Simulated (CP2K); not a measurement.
# B2H2Cl2 (SMILES BB(Cl)Cl) at PM6

What is the vertical singlet–triplet gap of B2H2Cl2 at PM6? 

Program for the calculation: CP2K 2026.2.

2 further runs of the same task are left out: 2 set aside as unsound or not needed.

## Step 1: The structure to begin with

The species is B2H2Cl2 (6 atoms), meant as a singlet with charge 0. SMILES: `BB(Cl)Cl`. The shape is that of a GFN2-xTB optimisation.

Bond lengths: B1–B2 1.690 Å, B2–Cl3 1.730 Å, B2–Cl4 1.728 Å, B1–H5 1.168 Å, B1–H6 1.168 Å. Angles: B1–B2–Cl3 122.5°, B1–B2–Cl4 122.7°, Cl3–B2–Cl4 114.8°, B2–B1–H5 121.7°, B2–B1–H6 121.7°, H5–B1–H6 116.6°.

## Step 2: Energy and forces at PM6

File gas.inp:

```
&GLOBAL
  PROJECT gas
  RUN_TYPE ENERGY_FORCE
  PRINT_LEVEL MEDIUM
&END GLOBAL
&FORCE_EVAL
  METHOD Quickstep
  &DFT
    # Quickstep
    &QS
      METHOD PM6
      EPS_DEFAULT 1.0E-10
      &SE
        &COULOMB
          CUTOFF [angstrom] 50
          RC_RANGE [angstrom] 0
        &END COULOMB
        &EXCHANGE
          CUTOFF [angstrom] 50
          RC_RANGE [angstrom] 0
        &END EXCHANGE
      &END SE
    &END QS
    &POISSON
      PERIODIC NONE
      POISSON_SOLVER ANALYTIC
    &END POISSON
    # SCF settings
    &SCF
      SCF_GUESS ATOMIC
      EPS_SCF 1.0E-07
      MAX_SCF 80
      ADDED_MOS 8
      &DIAGONALIZATION
        ALGORITHM STANDARD
      &END DIAGONALIZATION
      &MIXING
        METHOD DIRECT_P_MIXING
        ALPHA 0.4
      &END MIXING
    &END SCF
    # extra output
    &PRINT
      &MOMENTS
        PERIODIC F
        REFERENCE COM
        MAX_MOMENT 1
      &END MOMENTS
      &MO ON
        ENERGIES T
        OCCUPATION_NUMBERS T
        NDIGITS 6
        &EACH
          QS_SCF 0
        &END EACH
        ADD_LAST NUMERIC
      &END MO
      &HIRSHFELD OFF
      &END HIRSHFELD
    &END PRINT
  &END DFT
  &SUBSYS
    &CELL
      ABC 19.6 17.2 19.3
      PERIODIC NONE
    &END CELL
    &COORD
      B      8.805415     8.852045    10.178085
      B     10.372815     8.492135     9.658315
      Cl    11.620845     7.989515    10.745205
      Cl    10.853215     8.592895     8.001485
      H      8.491785     8.748265    11.298515
      H      7.979155     9.210485     9.433835
    &END COORD
  &END SUBSYS
  &PRINT
    &FORCES ON
    &END FORCES
  &END PRINT
&END FORCE_EVAL
```

Run with:

```console
$ OMP_NUM_THREADS=1 cp2k.psmp -i gas.inp -o gas.out
```

Log:

```text
CP2K| version string:                                       CP2K version 2026.2
[...]
 GLOBAL| Method name                                                        CP2K
[...]
 GLOBAL| Run type                                                   ENERGY_FORCE
[...]
                             - Atoms:                                          6
[...]
                             - Spherical basis functions:                     28
[...]
 Number of electrons:                                                         22
[...]
     1 P_Mix/Diag. 0.40E+00    0.0     0.73280389       -20.7729339915 -2.08E+01
[...]
    21 DIIS/Diag.  0.12E-07    0.0     0.00000003       -23.7779866403 -2.13E-14
  *** SCF run converged in    21 steps ***
  Core-core repulsion energy [eV]:                            923.36962091665180
  Core Hamiltonian energy [eV]:                              -995.96612067223532
  Two-electron integral energy [eV]:                        -1148.87084409890349
  Electronic energy [eV]:                                   -1570.40154272168706
  Total energy [eV]:                                         -647.03192180503515
  Atomic reference energy [eV]:                               646.18801628285587
  Heat of formation [kcal/mol]:                               -19.46092520170477
[...]
 SE_DIPOLE| Moment [Debye]          1.39559192      -0.32885894      -0.45029778
 SE_DIPOLE| Derivative [a.u.]       0.00000000       0.00000000       0.00000000
 ENERGY| Total FORCE_EVAL ( QS ) energy [hartree]            -23.777986640291338
 FORCES| Atomic forces [hartree/bohr]
 FORCES|   Atom     x               y               z               |f|
 FORCES|      1  1.04192839E-02 -2.69197947E-03 -3.69183470E-03   1.13770767E-02
 FORCES|      2 -1.36467040E-02  3.08667969E-03  5.07442316E-03   1.48832084E-02
 FORCES|      3  6.44247556E-04 -6.42295834E-04  4.05354072E-03   4.15437013E-03
 FORCES|      4 -1.44065376E-03  9.34307391E-04 -4.29342608E-03   4.62405894E-03
 FORCES|      5  4.61607107E-03 -2.87242680E-03  9.14655758E-03   1.06404165E-02
 FORCES|      6 -5.92244795E-04  2.18571502E-03 -1.02892607E-02   1.05355109E-02
 FORCES| Sum     1.11022302E-16  4.16333634E-17 -1.38777878E-16
 FORCES| Total atomic force                                       1.82533800E-16
[...]
```

Wall time 1.1 s (1 thread of AMD EPYC 7R43 (Zen 3), shared host); peak memory 0.18 GiB.

## Step 3: The triplet

File qs.inp:

```
&FORCE_EVAL
  METHOD QS
  &DFT
    MULTIPLICITY 3
    UKS T
    ! Quickstep
    &QS
      METHOD PM6
      EPS_DEFAULT 1.0E-10
      &SE
        &COULOMB
          CUTOFF [angstrom] 50
          RC_RANGE [angstrom] 0
        &END
        &EXCHANGE
          CUTOFF [angstrom] 50
          RC_RANGE [angstrom] 0
        &END
      &END
    &END
    &POISSON
      PERIODIC NONE
      POISSON_SOLVER ANALYTIC
    &END
    ! SCF settings
    &SCF
      SCF_GUESS ATOMIC
      EPS_SCF 1.0E-07
      MAX_SCF 150
      ADDED_MOS 8
      &DIAGONALIZATION
        ALGORITHM STANDARD
      &END
      &MIXING
        METHOD DIRECT_P_MIXING
        ALPHA 0.4
      &END
    &END
    ! extra output
    &PRINT
      &MOMENTS
        PERIODIC F
        REFERENCE COM
        MAX_MOMENT 1
      &END
      &MO ON
        ENERGIES T
        OCCUPATION_NUMBERS T
        NDIGITS 6
        &EACH
          QS_SCF 0
        &END
        ADD_LAST NUMERIC
      &END
      &HIRSHFELD OFF
      &END
    &END
  &END
  &SUBSYS
    ! vacuum box
    &CELL
      ABC 19.6 17.2 19.3
      PERIODIC NONE
    &END
    &COORD
      B      8.805415     8.852045    10.178085
      B     10.372815     8.492135     9.658315
      Cl    11.620845     7.989515    10.745205
      Cl    10.853215     8.592895     8.001485
      H      8.491785     8.748265    11.298515
      H      7.979155     9.210485     9.433835
    &END
  &END
  &PRINT
    &FORCES ON
    &END
  &END
&END

&GLOBAL
  PROJECT_NAME qs
  RUN_TYPE ENERGY_FORCE
  PRINT_LEVEL MEDIUM
&END
```

Run with:

```console
$ OMP_NUM_THREADS=1 cp2k.psmp -i qs.inp -o qs.out
```

Log:

```text
CP2K| version string:                                       CP2K version 2026.2
[...]
 GLOBAL| Method name                                                        CP2K
[...]
 GLOBAL| Run type                                                   ENERGY_FORCE
[...]
                             - Atoms:                                          6
[...]
                             - Spherical basis functions:                     28
[...]
 Number of electrons:                                                         12
[...]
     1 P_Mix/Diag. 0.40E+00    0.0     0.61073703       -20.7729339915 -2.08E+01
[...]
    87 DIIS/Diag.  0.68E-07    0.0     0.00000010       -23.6599674829 -1.88E-13
  *** SCF run converged in    87 steps ***
  Core-core repulsion energy [eV]:                            923.36962091665180
  Core Hamiltonian energy [eV]:                              -991.62398238620642
  Two-electron integral energy [eV]:                        -1151.13219148331882
  Electronic energy [eV]:                                   -1567.19007812786572
  Total energy [eV]:                                         -643.82045721121392
  Atomic reference energy [eV]:                               646.18801628285587
  Heat of formation [kcal/mol]:                                54.59721354217290
[...]
 SE_DIPOLE| Moment [Debye]          1.74092736      -0.39860110      -0.56707726
 SE_DIPOLE| Derivative [a.u.]       0.00000000       0.00000000       0.00000000
 ENERGY| Total FORCE_EVAL ( QS ) energy [hartree]            -23.659967482914197
 FORCES| Atomic forces [hartree/bohr]
 FORCES|   Atom     x               y               z               |f|
 FORCES|      1 -3.63363482E-02  7.89934810E-03  1.18957581E-02   3.90415031E-02
 FORCES|      2  6.29849610E-02 -1.42763233E-02 -2.03673487E-02   6.77181483E-02
 FORCES|      3 -1.76904110E-02  3.58839816E-03  9.58497095E-03   2.04376836E-02
 FORCES|      4 -1.94987189E-02  4.94635509E-03  2.21282156E-03   2.02376641E-02
 FORCES|      5  8.70092791E-03 -4.36799596E-03  1.11357562E-02   1.47915720E-02
 FORCES|      6  1.83958932E-03  2.21021792E-03 -1.44619581E-02   1.47450800E-02
 FORCES| Sum    -1.11022302E-16 -3.12250226E-17  4.16333634E-16
 FORCES| Total atomic force                                       4.32012325E-16
[...]
```

Wall time 1.4 s (1 thread of AMD EPYC 7R43 (Zen 3), shared host); peak memory 0.18 GiB.

## Step 4: Summary of results

At PM6:

| quantity | value |
| --- | --- |
| singlet: total energy | -23.77799 Eh |
| singlet: dipole moment | 1.50 D |
| singlet: HOMO energy | -10.15 eV |
| singlet: LUMO energy | -1.65 eV |
| singlet: HOMO–LUMO gap | 8.50 eV |
| singlet: heat of formation at this unrelaxed shape | -19.5 kcal/mol |
| singlet: largest force on an atom | 0.765 eV/Å |
| triplet: total energy | -23.65997 Eh |
| triplet: dipole moment | 1.87 D |
| triplet: HOMO energy (highest over α and β) | -7.08 eV |
| triplet: LUMO energy (lowest over α and β) | -3.69 eV |
| triplet: heat of formation at this unrelaxed shape | 54.6 kcal/mol |
| triplet: largest force on an atom | 3.482 eV/Å |
| vertical energy of the triplet above the singlet | 3.211 eV |

**Reading.** At this shape the triplet lies 3.21 eV (310 kJ/mol) above the singlet. The largest force (singlet) is 0.77 eV/Å: the shape isn't a stationary point for this species at this level.
